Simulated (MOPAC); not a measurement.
# GeH2Br (SMILES [GeH2][Br]) at MNDO

Aim: the vertical ionisation energy of GeH2Br at MNDO, from 2 runs. 

The calculation is run with MOPAC 23.2.5.

12 further runs of the same task are left out: 12 set aside as unsound or not needed.

### 1 The molecule

GeH2Br has 4 atoms, charge 0, and is taken as a doublet. As SMILES, `[GeH2][Br]`. Geometry: optimised at MNDO.

Bond lengths: Ge1–Br2 2.345 Å, Ge1–H3 1.474 Å, Ge1–H4 1.474 Å. Angles: Br2–Ge1–H3 109.4°, Br2–Ge1–H4 109.4°, H3–Ge1–H4 111.3°.

### 2 Vibrational wavenumbers at MNDO

Contents of input.mop:

```
UHF FORCE CHARGE=0 THERMO DOUBLET MNDO THREADS=1 AUX(PRECISION=6)
BrGeH2, MNDO
[GeH2][Br]
Ge 0.048165 1 -0.421609 1 -0.304366 1
Br 1.044608 1 0.300119 1 1.691922 1
H -1.405554 1 -0.558158 1 -0.105524 1
H 0.354713 1 0.537560 1 -1.380241 1
```

Launch:

```console
$ mopac input.mop
```

input.out:

```text
MOPAC v23.2.5
MNDO CALCULATION RESULTS
[...]
           Empirical Formula: H2 Ge Br  =     4 atoms
      MOLECULAR POINT GROUP   :   Cs
[...]
 DIPOLE           X         Y         Z       TOTAL
 POINT-CHG.    -4.117    -1.181     2.143     4.789
 HYBRID         0.172     0.717    -1.301     1.495
 SUM           -3.945    -0.464     0.842     4.060
          GRADIENT NORM =   0.00373
[...]
          ZERO POINT ENERGY       9.199 KCAL/MOL
[...]
 FREQUENCY           291.28         Ge1 -- Br2         +63.0% (104.6%)    100.0%
[...]
 FREQUENCY           496.33         Ge1 -- H 4         +49.7% ( 82.1%)      1.8%
[...]
 FREQUENCY           603.84         Ge1 -- H 3         +49.8% ( 62.6%)      0.1%
[...]
 FREQUENCY           813.15         Ge1 -- H 3         +49.8% ( 53.0%)      0.7%
[...]
 FREQUENCY          2106.91         Ge1 -- H 3         +50.0% ( 71.2%)     99.1%
[...]
 FREQUENCY          2123.51         Ge1 -- H 4         +50.0% ( 70.3%)     99.0%
[...]
   TEMP. (K)   PARTITION FUNCTION   H.O.F.    ENTHALPY  HEAT CAPACITY ENTROPY
                                   KCAL/MOL   CAL/MOLE    CAL/K/MOL  CAL/K/MOL
 298.00  VIB.     0.1572D+01                   558.5859     4.6142     2.7732
         ROT.     0.3252D+05                   888.2803     2.9808    23.6274
         INT.     0.5112D+05                  1446.8662     7.5950    26.4006
         TRA.     0.1857D+28                  1480.4672     4.9680    41.0127
         TOT.                       12.391    2927.3334    12.5630    67.4133
 200.00  VIB.     0.1192D+01                   187.3454     2.8475     1.2860
         ROT.     0.1788D+05                   596.1613     2.9808    22.4387
[...]
           FORCE CONSTANT IN CARTESIAN COORDINATES (Millidynes/A)
    ATOM   CHEMICAL       X               Y               Z
   NUMBER   SYMBOL  FORCE CONSTANT  FORCE CONSTANT  FORCE CONSTANT
      1      Ge        2.756046        3.275837        2.257623
      2      Br        1.932258        0.078990        0.059919
      3       H        0.466878        2.350434        0.172598
      4       H        0.466878        0.806758        1.716274
[...]
 * JOB ENDED NORMALLY *
[...]
```

Wall time 0.1 s (1 thread of AMD EPYC 7R43 (Zen 3), shared host).

### 3 The singlet cation: a single-point energy at MNDO

Contents of job.mop:

```
CHARGE=1 1SCF DISP MNDO AUX(PRECISION=6) THREADS=1
BrGeH2, MNDO

Ge 0.048165 1 -0.421609 1 -0.304366 1
Br 1.044608 1 0.300119 1 1.691922 1
H -1.405554 1 -0.558158 1 -0.105524 1
H 0.354713 1 0.537560 1 -1.380241 1
```

Launch:

```console
$ mopac job.mop
```

job.out:

```text
MOPAC v23.2.5
MNDO CALCULATION RESULTS
[...]
           Empirical Formula: H2 Ge Br  =     4 atoms
      MOLECULAR POINT GROUP   :   Cs
[...]
     SCF FIELD WAS ACHIEVED
[...]
                              SUM =        214.48022 KCAL/MOL = FINAL HEAT OF FORMATION
          TOTAL ENERGY            =       -447.00135 EV
          ELECTRONIC ENERGY       =       -731.04223 EV
          CORE-CORE REPULSION     =        284.04088 EV
          COSMO AREA              =        103.05 SQUARE ANGSTROMS
          COSMO VOLUME            =         91.05 CUBIC ANGSTROMS
          IONIZATION POTENTIAL    =         16.705723 EV
          HOMO LUMO ENERGIES (EV) =        -16.706 -8.504
          NO. OF FILLED LEVELS    =          6
          MOLECULAR WEIGHT        =        154.5098         POINT GROUP:  Cs
[...]
                             CARTESIAN COORDINATES
   1   Ge        0.048165000    -0.421609000    -0.304366000
   2   Br        1.044608000     0.300119000     1.691922000
   3    H       -1.405554000    -0.558158000    -0.105524000
   4    H        0.354713000     0.537560000    -1.380241000
           Empirical Formula: H2 Ge Br  =     4 atoms
      MOLECULAR POINT GROUP   :   Cs
[...]
              NET ATOMIC CHARGES AND DIPOLE CONTRIBUTIONS
  ATOM NO.   TYPE          CHARGE      No. of ELECS.   s-Pop       p-Pop
    1         Ge           1.803858        2.1961     1.00426     1.19188
    2         Br          -0.282771        7.2828     1.99520     5.28757
    3          H          -0.260554        1.2606     1.26055
    4          H          -0.260533        1.2605     1.26053
 DIPOLE           X         Y         Z       TOTAL
 POINT-CHG.    -2.357    -3.828    -6.545     7.940
 HYBRID         0.212    -0.676    -0.288     0.765
 SUM           -2.145    -4.504    -6.833     8.460
[...]
 * JOB ENDED NORMALLY *
[...]
```

Run time: 0.06 s. Hardware: 1 thread of AMD EPYC 7R43 (Zen 3), shared host.

### 4 What came out

Level: MNDO.

| quantity | value |
| --- | --- |
| run 2, MNDO: heat of formation | 12.4 kcal/mol |
| run 2, MNDO: lowest harmonic wavenumber | 291 cm⁻¹ |
| run 2, MNDO: highest harmonic wavenumber | 2124 cm⁻¹ |
| run 2, MNDO: zero-point energy | 38.5 kJ/mol |
| singlet cation: total energy | -16.42700 Eh |
| singlet cation: HOMO energy | -16.71 eV |
| singlet cation: LUMO energy | -8.50 eV |
| singlet cation: HOMO–LUMO gap | 8.20 eV |
| singlet cation: heat of formation | 214.5 kcal/mol |
| vertical ionisation energy (to the singlet cation) | 8.763 eV |

What this shows: Removing an electron at fixed nuclei costs 8.76 eV (846 kJ/mol). Only the singlet of the ionised species was computed; a triplet could lie lower. All 6 modes (run 2, MNDO) are real, so the shape is a minimum at this level.
